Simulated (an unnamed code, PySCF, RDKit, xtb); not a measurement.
# CH3AlOSb−: a search for the lowest isomer, part 2 of 2

Only the formula CH3AlOSb− is given (charge -1). Aim: find the structure of lowest free energy at 298.15 K, then its properties.

xtb, the unnamed code and PySCF; isolated molecules.

### Step 10. The final energy

Each finalist gets a single point at CCSD(T)/def2-SVPD + MP2/def2-TZVPPD - MP2/def2-SVPD.

c586, CCSD(T)/def2-SVPD:

input.yaml

```yaml
crystal:
  periodic: [false, false, false]
  atoms:
    - {symbol: C, position_ang: [-0.318496, 1.109504, -1.679657]}
    - {symbol: Al, position_ang: [0.070433, -0.769509, 1.251182]}
    - {symbol: O, position_ang: [-0.592586, -2.041366, 2.058634]}
    - {symbol: Sb, position_ang: [1.138996, 1.202318, 0.047598]}
    - {symbol: H, position_ang: [-1.352487, 1.281554, -1.354707]}
    - {symbol: H, position_ang: [-0.027523, 1.919925, -2.364155]}
    - {symbol: H, position_ang: [-0.255638, 0.156575, -2.220285]}
basis:
  gaussian: {orbitals: def2-SVPD}
total_charge: -1
correlation: {method: ccsd_t, frozen_orbitals: {Al: 5, H: 0, O: 1, C: 1, Sb: 4}}
```

Started as:

```sh
$ dft run input.yaml --threads 2 --pin off --max-ram 4350MiB --events-out events.jsonl --progress --plain --runs-dir runs
```

What it wrote (excerpt; [...] marks lines left out):

```text
Warning: RAYON_NUM_THREADS=2 ignored (pool sized by the plan → 2); use --threads N
Functional definition: HF
  name "HF"
[...]
1287 factors; integrals over basis functions are off by at most 1.1e-3 eV
[...]
mean field -16205.23566757 eV, -595.5314264798 hartree, gradient 1.6e-6 eV, S^2 0.000000; 2 other end points of the search recorded, 0 dependent functions left out
11 core orbitals not correlated: weight in the atoms' cores, before any rotation towards them, 1.000 or more for the frozen orbitals, at most 0.000 for the correlated occupied ones
reference -16205.23566757 eV, -595.5314264798 hartree; 16, 16 occupied and 96, 96 virtual orbitals, 1287 factors
second order -15.19207186 eV of doubles, -0.00000000 eV of singles
cycle   1  -15.03744071 eV  change    1.5e-1 eV  update   1.7e-1
[...]
cycle  12  -15.76253359 eV  change    2.7e-5 eV  update   1.8e-5
perturbative correction -0.71262852 eV, -0.0261886150 hartree
Total energy: -16221.71082967 eV, -596.1368775198 hartree
```

Run time: 20 s. Hardware: 2 threads of Intel Xeon Platinum 8488C (Sapphire Rapids), shared host; peak memory 0.76 GiB.

### Step 11. c586 at MP2/def2-TZVPPD

Changes to input.yaml since step 10:

```diff
@@ -11,4 +11,5 @@
 basis:
-  gaussian: {orbitals: def2-SVPD}
+  gaussian: {orbitals: def2-TZVPPD.json}
 total_charge: -1
-correlation: {method: ccsd_t, frozen_orbitals: {Al: 5, H: 0, O: 1, C: 1, Sb: 4}}
+correlation: {method: mp2, frozen_orbitals: {Al: 5, H: 0, O: 1, C: 1, Sb: 4}}
+magnetization: {spin_polarized: false, initial_magnetization: 0}
```

The basis set def2-TZVPPD is read from a file made from the Basis Set Exchange's data (not shown).

Started as:

```sh
$ dft run input.yaml --threads 2 --pin off --max-ram 4350MiB --events-out events.jsonl --progress --plain --runs-dir runs
```

What it wrote (excerpt; [...] marks lines left out):

```text
Warning: RAYON_NUM_THREADS=2 ignored (pool sized by the plan → 2); use --threads N
[... 2 set-up lines as earlier in the session ...]
[...]
1524 factors; integrals over basis functions are off by at most 9.6e-4 eV
[...]
mean field -16211.38154824 eV, -595.7572834289 hartree, gradient 2.3e-6 eV, S^2 0.000000; 1 other end points of the search recorded, 0 dependent functions left out
11 core orbitals not correlated: weight in the atoms' cores, before any rotation towards them, 1.000 or more for the frozen orbitals, at most 0.000 for the correlated occupied ones
reference -16211.38154824 eV, -595.7572834289 hartree; 16, 16 occupied and 205, 205 virtual orbitals, 1524 factors
second order -23.56399595 eV of doubles, -0.00000000 eV of singles
Total energy: -16234.94554420 eV, -596.6232443078 hartree
```

Run time: 11 s. Hardware: 2 threads of Intel Xeon Platinum 8488C (Sapphire Rapids), shared host; peak memory 0.68 GiB.

### Step 12. c212ar at CCSD(T)/def2-SVPD

input.yaml

```yaml
crystal:
  periodic: [false, false, false]
  atoms:
    - {symbol: C, position_ang: [-2.911014, 1.829448, -0.967311]}
    - {symbol: Al, position_ang: [-0.444357, 1.375583, -0.886741]}
    - {symbol: O, position_ang: [-2.215780, 0.744205, -1.191851]}
    - {symbol: Sb, position_ang: [-1.931623, 3.599285, -0.431838]}
    - {symbol: H, position_ang: [-4.006767, 1.710817, -1.085762]}
    - {symbol: H, position_ang: [0.198307, 0.552086, 0.345581]}
    - {symbol: H, position_ang: [0.406825, 1.222950, -2.251285]}
basis:
  gaussian:
    orbitals: def2-SVPD
total_charge: -1
correlation:
  method: ccsd_t
  frozen_orbitals: {Al: 5, H: 0, O: 1, C: 1, Sb: 4}
```

Started as:

```sh
$ dft run input.yaml --threads 2 --pin off --max-ram 4350MiB --events-out events.jsonl --progress --plain --runs-dir runs
```

What it wrote (excerpt; [...] marks lines left out):

```text
Warning: RAYON_NUM_THREADS=2 ignored (pool sized by the plan → 2); use --threads N
[... 2 set-up lines as earlier in the session ...]
[...]
1290 factors; integrals over basis functions are off by at most 1.1e-3 eV
[...]
mean field -16205.11855053 eV, -595.5271225081 hartree, gradient 3.0e-6 eV, S^2 0.000000; 0 other end points of the search recorded, 0 dependent functions left out; unrestricted orbitals would lower it
11 core orbitals not correlated: weight in the atoms' cores, before any rotation towards them, 1.000 or more for the frozen orbitals, at most 0.000 for the correlated occupied ones
reference -16205.11855053 eV, -595.5271225081 hartree; 16, 16 occupied and 96, 96 virtual orbitals, 1290 factors
second order -14.70577448 eV of doubles, -0.00000000 eV of singles
cycle   1  -14.75206975 eV  change   -4.6e-2 eV  update   1.5e-1
[...]
cycle  11  -15.51124602 eV  change    2.4e-5 eV  update   3.1e-5
perturbative correction -0.73308613 eV, -0.0269404182 hartree
Total energy: -16221.36288268 eV, -596.1240907037 hartree
```

It took 19 s on 2 threads of Intel Xeon Platinum 8488C (Sapphire Rapids), shared host; peak memory 0.76 GiB.

For c212ar, c618a the log finds that unrestricted Hartree-Fock orbitals lie lower, a sign to watch the closed-shell reference there.

### Step 13. Free energies and the winner

Energies in kcal/mol from c586; G adds the thermal terms to the CCSD(T)/def2-SVPD + MP2/def2-TZVPPD - MP2/def2-SVPD energy.

```tsv
label	SMILES	spin	B3LYP-D3(BJ)/def2-SVPD	HF/def2-SVPD	MP2/def2-SVPD	CCSD(T)/def2-SVPD + MP2/def2-TZVPPD - MP2/def2-SVPD	G	share at equilibrium	T1
c586	[CH3][Sb][Al][O] ‡	singlet	0.0	0.0	0.0	0.0	0.0	100.0 %	0.021
c212ar	[CH]1=[Sb][AlH2-][O]1	singlet	7.2	2.7	13.9	9.6	7.0	< 0.1 %	0.025
c618a	[CH]1[AlH2][O][Sb]1 ‡	singlet	18.2	17.8	16.1	12.5	9.2	< 0.1 %	0.022
```

‡ marks the bonded skeleton alone, with all bonds drawn single: no Lewis structure was assigned that passes a check against the bond lengths.

Lowest found: c586, `[CH3][Sb][Al][O]` ‡, a singlet of point group Cs. Bond lengths: Al2–O3 1.646 Å, C1–Sb4 2.262 Å, Al2–Sb4 2.545 Å, C1–H5 1.097 Å, C1–H6 1.100 Å, C1–H7 1.097 Å. Angles: O3–Al2–Sb4 178.6°, C1–Sb4–Al2 93.4°, Sb4–C1–H5 112.0°, Sb4–C1–H6 105.9°, Sb4–C1–H7 112.0°, H5–C1–H6 108.5°, H5–C1–H7 109.6°, H6–C1–H7 108.5°.

```xyz
7

C    -0.3185    1.1095   -1.6797
Al    0.0704   -0.7695    1.2512
O    -0.5926   -2.0414    2.0586
Sb    1.1390    1.2023    0.0476
H    -1.3525    1.2816   -1.3547
H    -0.0275    1.9199   -2.3642
H    -0.2556    0.1566   -2.2203
```

‡ marks the bonded skeleton alone, with all bonds drawn single: no Lewis structure was assigned that passes a check against the bond lengths.

### Step 14. Density, orbitals and dipole (PBE0/def2-TZVPD)

input.yaml

```yaml
basis:
  gaussian: {orbitals: def2-TZVPD}
crystal:
  periodic: [false, false, false]
  atoms:
    - {symbol: C, position_ang: [-0.318496, 1.109504, -1.679657]}
    - {symbol: Al, position_ang: [0.070433, -0.769509, 1.251182]}
    - {symbol: O, position_ang: [-0.592586, -2.041366, 2.058634]}
    - {symbol: Sb, position_ang: [1.138996, 1.202318, 0.047598]}
    - {symbol: H, position_ang: [-1.352487, 1.281554, -1.354707]}
    - {symbol: H, position_ang: [-0.027523, 1.919925, -2.364155]}
    - {symbol: H, position_ang: [-0.255638, 0.156575, -2.220285]}
total_charge: -1
hamiltonian: {xc: {name: PBE0}}
output: {forces: true, orbitals: {seedname: orbitals}}
```

Started as:

```sh
$ dft run input.yaml --threads 2 --pin off --max-ram 4350MiB --events-out events.jsonl --progress --plain --runs-dir runs
```

What it wrote (excerpt; [...] marks lines left out):

```text
Warning: RAYON_NUM_THREADS=2 ignored (pool sized by the plan → 2); use --threads N
Functional definition: PBE0
  name "PBE0"
[...]
1288 factors; their error is unknown
[...]
mean field -16264.77653410 eV, -597.7195129667 hartree, gradient 2.1e-5 eV, S^2 0.000000; 0 other end points of the search recorded, 0 dependent functions left out
[...]
reference -16264.77657130 eV, -597.7195143338 hartree; 27, 27 occupied and 176, 176 virtual orbitals, 1288 factors
Total energy: -16264.77657130 eV, -597.7195143338 hartree
Atom 0 at    -0.318496     1.109504    -1.679657 Å, force     0.026142     0.014214     0.016976 eV/Å
Atom 1 at     0.070433    -0.769509     1.251182 Å, force    -0.310024    -0.618422     0.406065 eV/Å
Atom 2 at    -0.592586    -2.041366     2.058634 Å, force     0.352611     0.681294    -0.434463 eV/Å
Atom 3 at     1.138996     1.202318     0.047598 Å, force    -0.322181    -0.088794    -0.293022 eV/Å
Atom 4 at    -1.352487     1.281554    -1.354707 Å, force     0.269091    -0.036712    -0.039024 eV/Å
Atom 5 at    -0.027523     1.919925    -2.364155 Å, force    -0.032907    -0.173381     0.183246 eV/Å
Atom 6 at    -0.255638     0.156575    -2.220285 Å, force     0.017267     0.221800     0.160222 eV/Å
Dipole moment:     0.419642     1.063470    -0.846560 e Å
```

Wall time 6 s (2 threads of Intel Xeon Platinum 8488C (Sapphire Rapids), shared host); peak memory 0.53 GiB.

### Step 15. Frequencies after a tight-binding relaxation (GFN2-xTB)

start.xyz

```xyz
7
c586
C     -0.318496     1.109504    -1.679657
Al     0.070433    -0.769509     1.251182
O     -0.592586    -2.041366     2.058634
Sb     1.138996     1.202318     0.047598
H     -1.352487     1.281554    -1.354707
H     -0.027523     1.919925    -2.364155
H     -0.255638     0.156575    -2.220285
```

Started as:

```sh
$ xtb start.xyz --gfn 2 --ohess tight --chrg -1
```

What it wrote (excerpt; [...] marks lines left out):

```text
* xtb version 6.7.1
[...]
          :  # basis functions                  31          :
[...]
          :  # electrons                        22          :
[...]
          :  Hamiltonian                  GFN2-xTB          :
[...]
          :  net charge                         -1          :
          :  unpaired electrons                  0          :
[...]
   *** convergence criteria satisfied after 17 iterations ***
[...]
   *** GEOMETRY OPTIMIZATION CONVERGED AFTER 15 ITERATIONS ***
[...]
   *** convergence criteria satisfied after 3 iterations ***
[...]
         ::                     SUMMARY                     ::
         :::::::::::::::::::::::::::::::::::::::::::::::::::::
         :: total energy             -11.260131381542 Eh    ::
         :: gradient norm              0.000152708838 Eh/a0 ::
         :: HOMO-LUMO gap              2.540946111207 eV    ::
         ::.................................................::
         :: SCC energy               -11.352807772735 Eh    ::
         :: -> isotropic ES            0.129955140562 Eh    ::
         :: -> anisotropic ES          0.013544200855 Eh    ::
         :: -> anisotropic XC         -0.018276045456 Eh    ::
         :: -> dispersion             -0.005099776974 Eh    ::
         :: repulsion energy           0.092676391192 Eh    ::
         :: add. restraining           0.000000000000 Eh    ::
         :: total charge              -1.000000000000 e     ::
         :::::::::::::::::::::::::::::::::::::::::::::::::::::
[...]
        11        2.0000           -0.1529284              -4.1614 (HOMO)
        12                         -0.0595503              -1.6204 (LUMO)
[...]
     #   Z          covCN         q      C6AA      α(0)
     1   6 C        3.668    -0.069    22.083     6.738
     2  13 Al       1.638     0.223   197.270    34.420
     3   8 O        0.735    -0.588    25.901     6.820
     4  51 Sb       1.797    -0.391   452.298    41.653
     5   1 H        0.926    -0.059     4.329     3.254
     6   1 H        0.926    -0.056     4.237     3.219
     7   1 H        0.926    -0.059     4.329     3.254
[...]
          | TOTAL ENERGY              -11.260131381481 Eh   |
          | TOTAL ENTHALPY            -11.212894989031 Eh   |
          | TOTAL FREE ENERGY         -11.252449041695 Eh   |
          | GRADIENT NORM               0.000152079108 Eh/α |
[...]
```

### Step 16. Electronic excitations (TD-PBE0/def2-SVPD)

An in-house driver calls PySCF's response routines at TD-PBE0/def2-SVPD; it has no typed input.

What it wrote:

```text
coarse grid: 32160 points
cycle   1  E = -595.3905066003  dE = -2.367e+01  |g| = 2.823e+00  |ddm| = 1.295e+01
cycle   2  E = -592.0930915632  dE =  3.297e+00  |g| = 4.135e+00  |ddm| = 8.258e+01
cycle   3  E = -597.3660426499  dE = -5.273e+00  |g| = 6.985e-01  |ddm| = 8.195e+01
cycle   4  E = -596.9754101606  dE =  3.906e-01  |g| = 1.493e+00  |ddm| = 1.774e+00
cycle   5  E = -597.4723014702  dE = -4.969e-01  |g| = 2.409e-01  |ddm| = 1.429e+00
cycle   6  E = -597.4939126626  dE = -2.161e-02  |g| = 1.055e-01  |ddm| = 5.010e-01
cycle   7  E = -597.4971474887  dE = -3.235e-03  |g| = 3.366e-02  |ddm| = 1.376e-01
cycle   8  E = -597.4974479491  dE = -3.005e-04  |g| = 1.042e-02  |ddm| = 4.320e-02
cycle   9  E = -597.4974775607  dE = -2.961e-05  |g| = 3.343e-03  |ddm| = 1.608e-02
cycle  10  E = -597.4974813678  dE = -3.807e-06  |g| = 4.353e-04  |ddm| = 4.771e-03
final grid: 64472 points
cycle  11  E = -597.4975228968  dE = -2.481e-09  |g| = 5.288e-04  |ddm| = 3.468e-03
cycle  12  E = -597.4975227194  dE =  1.773e-07  |g| = 8.807e-04  |ddm| = 2.336e-03
cycle  13  E = -597.4975230018  dE = -2.823e-07  |g| = 2.880e-04  |ddm| = 1.386e-03
cycle  14  E = -597.4975230197  dE = -1.793e-08  |g| = 4.068e-05  |ddm| = 2.567e-04
cycle  15  E = -597.4975230202  dE = -4.873e-10  |g| = 4.400e-06  |ddm| = 5.606e-05
converged SCF energy = -597.4975230202

Static polarisability (au): isotropic 125.174, principal 108.035 111.340 156.147

Singlet excitations
state   eV       nm        f      main configurations
  1   2.2338    555.0   0.01261   H->L 0.97
  2   2.5232    491.4   0.01186   H->L+1 0.97
  3   3.7798    328.0   0.00756   H->L+2 0.68, H-1->L 0.30
  4   4.0943    302.8   0.00257   H->L+3 0.46, H->L+4 0.27, H->L+5 0.18
  5   4.1924    295.7   0.03068   H-2->L 0.77, H-2->L+1 0.10
  6   4.1997    295.2   0.02325   H-3->L 0.88
  7   4.2539    291.5   0.03536   H->L+3 0.43, H->L+5 0.42, H->L+4 0.11
  8   4.3428    285.5   0.00061   H-1->L+1 0.81

Triplet excitations (Tamm-Dancoff, eV): 1.9263 2.2209 2.9931
```

The roots found:

```tsv
excited state	energy (eV)	strength
1	2.234	0.0126
2	2.523	0.0119
3	3.780	0.0076
4	4.094	0.0026
5	4.192	0.0307
6	4.200	0.0232
7	4.254	0.0354
8	4.343	0.0006
```

### Step 17. One electron fewer at the same geometry (PBE0/def2-TZVPD)

input.yaml

```yaml
crystal:
  periodic: [false, false, false]
  atoms:
    - symbol: C
      position_ang: [-0.318496, 1.109504, -1.679657]
    - symbol: Al
      position_ang: [0.070433, -0.769509, 1.251182]
    - symbol: O
      position_ang: [-0.592586, -2.041366, 2.058634]
    - symbol: Sb
      position_ang: [1.138996, 1.202318, 0.047598]
    - symbol: H
      position_ang: [-1.352487, 1.281554, -1.354707]
    - symbol: H
      position_ang: [-0.027523, 1.919925, -2.364155]
    - symbol: H
      position_ang: [-0.255638, 0.156575, -2.220285]
basis:
  gaussian:
    orbitals: def2-TZVPD
magnetization:
  spin_polarized: true
  initial_magnetization: 1
hamiltonian:
  xc: pbe0
```

Started as:

```sh
$ dft run input.yaml --threads 2 --pin off --max-ram 4350MiB --events-out events.jsonl --progress --plain --runs-dir runs
```

What it wrote:

```text
Warning: RAYON_NUM_THREADS=2 ignored (pool sized by the plan → 2); use --threads N
[... 2 set-up lines as earlier in the session ...]
  parameter a = 0.25
  parameter kappa = 0.804
  parameter beta = 0.06672455060314922
  exchange = (1 - a)*pbe_x(kappa = kappa, mu = beta*pi^2/3) + a*exact_x
  correlation = pbe_c(beta = beta)
1288 factors; their error is unknown
mean field evaluation 1: about -16244.5431 eV, gradient 6.4e1 eV
mean field evaluation 2: about -16025.4748 eV, gradient 1.4e2 eV
mean field evaluation 4: about -16258.9853 eV, gradient 2.2e1 eV
mean field evaluation 8: about -16262.1048 eV, gradient 5.8e-1 eV
mean field evaluation 16: about -16262.2751 eV, gradient 3.0e-3 eV
mean field -16262.27510223 eV, -597.6275870411 hartree, gradient 6.0e-5 eV, S^2 0.756165; 0 other end points of the search recorded, 0 dependent functions left out
reference -16262.27514094 eV, -597.6275884637 hartree; 27, 26 occupied and 176, 177 virtual orbitals, 1288 factors
Total energy: -16262.27514094 eV, -597.6275884637 hartree
```

Wall time 12 s (2 threads of Intel Xeon Platinum 8488C (Sapphire Rapids), shared host); peak memory 0.67 GiB.

Difference from the parent: 2.50 eV.

### Step 18. The triplet at the same geometry (PBE0/def2-TZVPD)

Changes to input.yaml since step 17:

```diff
@@ -18,8 +18,5 @@
 basis:
-  gaussian:
-    orbitals: def2-TZVPD
-magnetization:
-  spin_polarized: true
-  initial_magnetization: 1
-hamiltonian:
-  xc: pbe0
+  gaussian: {orbitals: def2-TZVPD}
+total_charge: -1
+magnetization: {spin_polarized: true, initial_magnetization: 2}
+hamiltonian: {xc: pbe0}
```

Started as:

```sh
$ dft run input.yaml --threads 2 --pin off --max-ram 4350MiB --events-out events.jsonl --progress --plain --runs-dir runs
```

What it wrote (excerpt; [...] marks lines left out):

```text
Warning: RAYON_NUM_THREADS=2 ignored (pool sized by the plan → 2); use --threads N
[... 7 set-up lines as earlier in the session ...]
1288 factors; their error is unknown
mean field evaluation 1: about -16255.3425 eV, gradient 4.0e1 eV
mean field evaluation 2: about -16109.0807 eV, gradient 1.4e2 eV
mean field evaluation 4: about -16261.9646 eV, gradient 1.3e1 eV
mean field evaluation 8: about -16262.7072 eV, gradient 2.8e-1 eV
mean field evaluation 16: about -16262.8780 eV, gradient 1.8e-2 eV
mean field evaluation 32: about -16262.8781 eV, gradient 5.5e-5 eV
mean field -16262.87810446 eV, -597.6497469641 hartree, gradient 8.3e-6 eV, S^2 2.008784; 5 other end points of the search recorded, 0 dependent functions left out
reference -16262.87814567 eV, -597.6497484787 hartree; 28, 26 occupied and 175, 177 virtual orbitals, 1288 factors
Total energy: -16262.87814567 eV, -597.6497484787 hartree
```

It took 19 s on 2 threads of Intel Xeon Platinum 8488C (Sapphire Rapids), shared host; peak memory 0.69 GiB.

It lies 1.90 eV above the singlet.

### Step 19. Stability of the closed-shell solution (PBE0/def2-SVP)

Changes to start.xyz since step 15:

```diff
@@ -1,3 +1,3 @@
 7
-c586
+
 C     -0.318496     1.109504    -1.679657
```

input.py

```python
from pyscf import gto, dft

mol = gto.M(
    atom='start.xyz',
    verbose=3,
    basis='def2-svp',
    max_memory=3100,
    ecp={'Sb': 'def2-svp'},
    charge=-1,
)

mf = dft.RKS(mol, xc='pbe0')
mf = mf.density_fit(auxbasis='def2-universal-jkfit')
mf.grids.level = 3
mf.max_cycle = 100
mf.kernel()
if not mf.converged:
    mf = mf.newton().run(mf.mo_coeff, mf.mo_occ)

etot = mf.e_tot
print('Final energy', etot)
mo_i, mo_e, stable_i, stable_e = mf.stability(internal=True, external=True, return_status=True)
print('stable: internal', stable_i, 'external', stable_e)
```

Started as:

```sh
$ OMP_NUM_THREADS=2 python input.py
```

What it wrote:

```text
converged SCF energy = -597.47517049507
Final energy -597.4751704950697
<class 'pyscf.df.df_jk.DFRKS'> wavefunction is stable in the internal stability analysis
<class 'pyscf.df.df_jk.DFRKS'> wavefunction is stable in the real -> complex stability analysis
<class 'pyscf.df.df_jk.DFRKS'> wavefunction is stable in the RHF/RKS -> UHF/UKS stability analysis
stable: internal True external True
```

### Step 20. Summary of results

What follows sums up all 2 parts.

| quantity | value |
| --- | --- |
| lowest structure found | [CH3][Sb][Al][O] ‡, singlet, Cs |
| next finalist | [CH]1=[Sb][AlH2-][O]1, singlet, 7.0 kcal/mol higher in G |
| share at equilibrium, among the finalists | 100.0 % |
| funnel | 101 starts, 67 minima at GFN2-xTB, 8 screening runs, 4 rescued, 5 relaxed, 3 ranked |
| harmonic wavenumbers, lowest and highest (B3LYP-D3(BJ)/def2-SVPD) | 84 and 3133 cm⁻¹ |
| rotational constants, same geometry | 0.2297, 0.04632, 0.03884 cm⁻¹ |
| HOMO energy (PBE0/def2-TZVPD) | -0.83 eV |
| LUMO energy (PBE0/def2-TZVPD) | 2.53 eV |
| HOMO–LUMO gap (to an unbound level, set by the basis) (PBE0/def2-TZVPD) | 3.35 eV |
| lowest excitation (TD-PBE0/def2-SVPD) | 2.23 eV (f = 0.013) |
| strongest of the states computed, same level | 4.25 eV (f = 0.035) |
| lowest triplet excitation, same level, Tamm-Dancoff | 1.93 eV |
| vertical detachment energy | 2.50 eV |
| vertical triplet less singlet | +1.90 eV |

What this shows: The lowest structure found is `[CH3][Sb][Al][O]` ‡. It came from a random start; the drawn patterns missed it. The margin of 7.0 kcal/mol over the next finalist is beyond the usual error of the last level; it says nothing of structures that weren't ranked. B3LYP-D3(BJ)/def2-SVPD, HF/def2-SVPD and MP2/def2-SVPD already put its bonding pattern lowest among the structures in one piece. A large T1 diagnostic among the finalists warns that one reference determinant may not suffice. It concerns: the winner; the finalist [CH]1=[Sb][AlH2-][O]1 (singlet); the finalist [CH]1[AlH2][O][Sb]1 ‡ (singlet). Spin-orbit coupling, which matters for elements this heavy, is left out. In an anion, excitations above the detachment energy lie in the continuum and hang on the basis, so they needn't be bound states. Lowest found is not proven lowest: the search is finite, and each finalist counts with one conformer. Patterns outside the rules of the enumeration were met only by chance.

‡ marks the bonded skeleton alone, with all bonds drawn single: no Lewis structure was assigned that passes a check against the bond lengths.
